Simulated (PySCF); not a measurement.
# C₂H₅F₃P₂Si: runs on many settings, part 2 of 2

PySCF 2.14.0. Atoms count from 0. The steps go on from the part before.

### 6 Indirect couplings: PBE0/STO-3G

What the job is given:

```
{"job": {"kind": "j", "xc": "PBE0", "basis": "STO-3G", "scf": {"max_cycle": 90}}, "charge": 0, "multiplicity": 1}
F      3.482903    -1.126213     0.342518
C      2.639627    -0.272935     0.210517
F      2.934754     0.349933    -0.784786
F      2.774370     0.488522     1.139593
P      1.102467    -0.971942     0.067838
P      0.221890     0.450896     0.805000
C     -1.344076    -0.061746     0.651860
Si    -2.015588     0.379916    -0.879906
H     -1.869091     0.363617     1.363488
H     -1.409157    -1.032686     0.765517
H     -1.869785     1.678060    -1.044387
H     -3.288912     0.046370    -0.848061
H     -1.363350    -0.291352    -1.805146
```

Level: PBE0/STO-3G indirect spin-spin coupling, non-relativistic, gas phase.

What it wrote:

```text
final grid: 119872 points
cycle   1  E = -1333.4374849954  dE =  2.813e+00  |g| = 7.053e-01  |ddm| = 5.041e+00
cycle   2  E = -1333.5095106482  dE = -7.203e-02  |g| = 5.218e-01  |ddm| = 1.677e+00
cycle   3  E = -1333.5826100217  dE = -7.310e-02  |g| = 3.371e-02  |ddm| = 7.640e-01
cycle   4  E = -1333.5829944030  dE = -3.844e-04  |g| = 9.963e-03  |ddm| = 8.068e-02
cycle   5  E = -1333.5830194433  dE = -2.504e-05  |g| = 4.090e-03  |ddm| = 2.056e-02
cycle   6  E = -1333.5830246494  dE = -5.206e-06  |g| = 1.841e-03  |ddm| = 1.057e-02
cycle   7  E = -1333.5830261025  dE = -1.453e-06  |g| = 1.350e-04  |ddm| = 3.779e-03
cycle   8  E = -1333.5830261099  dE = -7.434e-09  |g| = 1.672e-05  |ddm| = 2.685e-04
cycle   9  E = -1333.5830261100  dE = -1.069e-10  |g| = 4.576e-06  |ddm| = 3.544e-05
converged SCF energy = -1333.5830261100

Indirect spin-spin couplings (Hz)
  i      j    bonds     total        FC       PSO       DSO        SD
  0 F    1 C    1   -167.477  -149.421   -21.271     2.817     0.398
  0 F    2 F    2    140.405    40.186    59.750     0.827    39.643
  0 F    3 F    2    111.397    38.404    38.266     0.918    33.809
  0 F    4 P    2     65.829    36.660    17.525     0.306    11.338
  0 F    5 P    3      4.374     1.260     4.585    -0.556    -0.916
  0 F    6 C    4      0.929     0.654     0.405    -0.323     0.193
  0 F    8 H    5      0.376     1.092     0.564    -1.322     0.042
  0 F    9 H    5     -0.278    -0.068     0.673    -0.870    -0.013
  0 F   10 H    6     -0.462    -0.007     0.458    -0.909    -0.004
  0 F   11 H    6     -0.642    -0.015     0.345    -0.983     0.012
  1 C    2 F    1   -175.421  -158.043   -20.534     2.836     0.319
  1 C    3 F    1   -177.484  -158.724   -21.867     2.885     0.222
  1 C    4 P    1    -18.209   -15.935    -6.070     0.719     3.076
  1 C    5 P    2      7.641     9.022    -1.442     0.216    -0.153
  1 C    6 C    3      5.268     5.278     0.048    -0.058         -
  1 C    7 Si   4      0.568     0.555    -0.008     0.019     0.002
  1 C    9 H    4     -0.725    -0.617     0.083    -0.191         -
  1 C   11 H    5     -0.362    -0.172     0.049    -0.239         -
  2 F    3 F    2    114.952    37.808    41.245     1.000    34.899
  2 F    4 P    2     20.949     9.381    -0.618     0.321    11.866
  2 F    5 P    3     -4.482     3.698    -1.038     0.041    -7.183
  2 F    7 Si   5     -0.414    -0.654    -0.056     0.036     0.260
  2 F    8 H    5     -0.834     0.013     0.348    -1.300     0.105
  2 F   12 H    6      0.304    -0.071     0.001     0.422    -0.048
  3 F    4 P    2      5.739     0.661    -8.117     0.221    12.974
  3 F    5 P    3     18.693    16.424     0.987     0.632     0.650
  3 F    6 C    4      0.884     1.094     0.041    -0.286     0.034
  3 F    7 Si   5      0.184     0.103    -0.083     0.149     0.015
  3 F    8 H    5     -1.025    -0.122     0.060    -0.899    -0.064
  3 F    9 H    5     -1.151    -0.500     0.288    -1.016     0.078
  3 F   10 H    6     -0.237     0.012     0.159    -0.375    -0.032
  3 F   11 H    6     -0.590     0.203     0.240    -1.032    -0.002
  3 F   12 H    6     -0.209     0.026     0.437    -0.675     0.003
  4 P    5 P    1   -417.350   -74.334  -417.307     0.476    73.814
  4 P    6 C    2     13.820    16.185    -2.981     0.073     0.543
  4 P    7 Si   3     -7.488    -5.138    -0.246    -0.014    -2.090
  4 P    8 H    3      7.832    11.827    -2.575    -0.696    -0.724
  4 P    9 H    3      0.515     3.792    -3.353     0.640    -0.564
  4 P   10 H    4     -0.213    -0.405    -0.041    -0.251     0.484
  4 P   11 H    4      2.027     2.899    -0.400    -0.412    -0.059
  4 P   12 H    4     -0.499    -0.890    -0.238     0.575     0.054
  5 P    6 C    1    -30.182   -23.528    -9.323     0.400     2.269
  5 P    7 Si   2      9.189     7.538    -0.345    -0.035     2.031
  5 P    8 H    2     -0.440     2.901    -3.876     0.052     0.483
  5 P    9 H    2     -4.408    -0.102    -4.490     0.022     0.161
  5 P   10 H    3      1.494     1.749    -0.077     0.264    -0.441
  5 P   11 H    3      2.224     3.211    -0.406    -0.669     0.088
  5 P   12 H    3      1.293     1.760    -0.395     0.119    -0.191
  6 C    7 Si   1    -31.051   -31.617     1.953    -0.142    -1.245
  6 C    8 H    1     94.198    92.697    -0.274     1.775         -
  6 C    9 H    1     95.608    94.116    -0.355     1.848         -
  6 C   10 H    2      0.298     0.383     0.071    -0.156         -
  6 C   11 H    2     -0.745    -0.676     0.068    -0.137         -
  6 C   12 H    2     -0.069    -0.032     0.068    -0.106         -
  7 Si   8 H    2      6.809     6.582     0.244     0.100    -0.117
  7 Si   9 H    2      7.044     6.753     0.309     0.078    -0.094
  7 Si  10 H    1   -152.959  -153.915     1.741    -0.423    -0.362
  7 Si  11 H    1   -150.065  -151.061     1.753    -0.387    -0.371
  7 Si  12 H    1   -155.121  -156.060     1.753    -0.445    -0.370
  8 H    9 H    2    -12.276   -11.212     0.974    -2.038         -
  8 H   10 H    3      0.766     1.084     0.073    -0.392         -
  8 H   11 H    3      2.151     2.167     0.012    -0.029         -
  8 H   12 H    3      5.986     8.740     0.390    -3.143         -
  9 H   10 H    3      6.846     9.607     0.380    -3.141         -
  9 H   11 H    3      1.110     1.272     0.033    -0.195         -
  9 H   12 H    3      2.492     2.385    -0.000     0.107         -
 10 H   11 H    2     -1.884     1.005     0.126    -3.015         -
 10 H   12 H    2     -1.424     1.290     0.105    -2.818         -
 11 H   12 H    2     -1.195     1.685     0.118    -2.998         -
```

Wall time 10 s (1 thread of Arm Neoverse V1, shared host); peak memory 0.83 GiB.

The run ended normally, but its values are not to be used for the molecule: all coordinates were scaled by 0.9; the basis STO-3G is minimal. Its HOMO lies at -3.59 eV, against -7.71 eV in step 2 (PBE0/pcSseg-1), a different level, so the two don't compare directly.

### 7 Summary of results

What follows sums up all 2 parts.

| quantity | value |
| --- | --- |
| 13C shifts against TMS (PBE0/pcSseg-1) | 141.6, 25.2 ppm |
| 1H shifts against TMS (PBE0/pcSseg-1, means over atoms taken as alike) | 4.12, 2.95 ppm |
| 19F shifts against CFCl3 (PBE0/pcSseg-1, means over atoms taken as alike) | -54.3 ppm |
| 31P shifts against H3PO4 (PBE0/pcSseg-1) | 711.9, 561.6 ppm |
| 29Si shifts against TMS (PBE0/pcSseg-1) | -62.8 ppm |
| potential on the surface of density 0.002 e/bohr³, 1st and 99th percentile | -0.66 V and 1.36 V |
| lowest singlet (PBE0/def2-SVPD) | 3.24 eV (383 nm), f = 0.000 |
| brightest single state of those computed | state 2, 4.14 eV, f = 0.125 |
| lowest triplet | 2.05 eV |
| property runs in this session | 5, of which 0 failed and 2 gave unsound results |

Single values in the summary come from the first sound run of each kind (PBE0/pcSseg-1; PBE0/def2-SVPD), which need not be the best level. At PBE0/pcSseg-1: Shielding is most anisotropic at P5 (span 1896 ppm, paramagnetic term -1362 ppm). At PBE0/pcSseg-1, counted by nearest atom on the grid, the HOMO lies on P4, P5 about 39 % each; C6 7 %, the LUMO on P4, P5 about 42 % each. The lowest singlet, at 3.24 eV, is HOMO−1→LUMO 0.79, HOMO→LUMO 0.21 and is dark; of the 6 states computed, the strongest absorption comes from state 2 at 4.14 eV. The lowest triplet lies 1.19 eV below the lowest singlet (triplets in Tamm-Dancoff, singlets in full TDDFT).
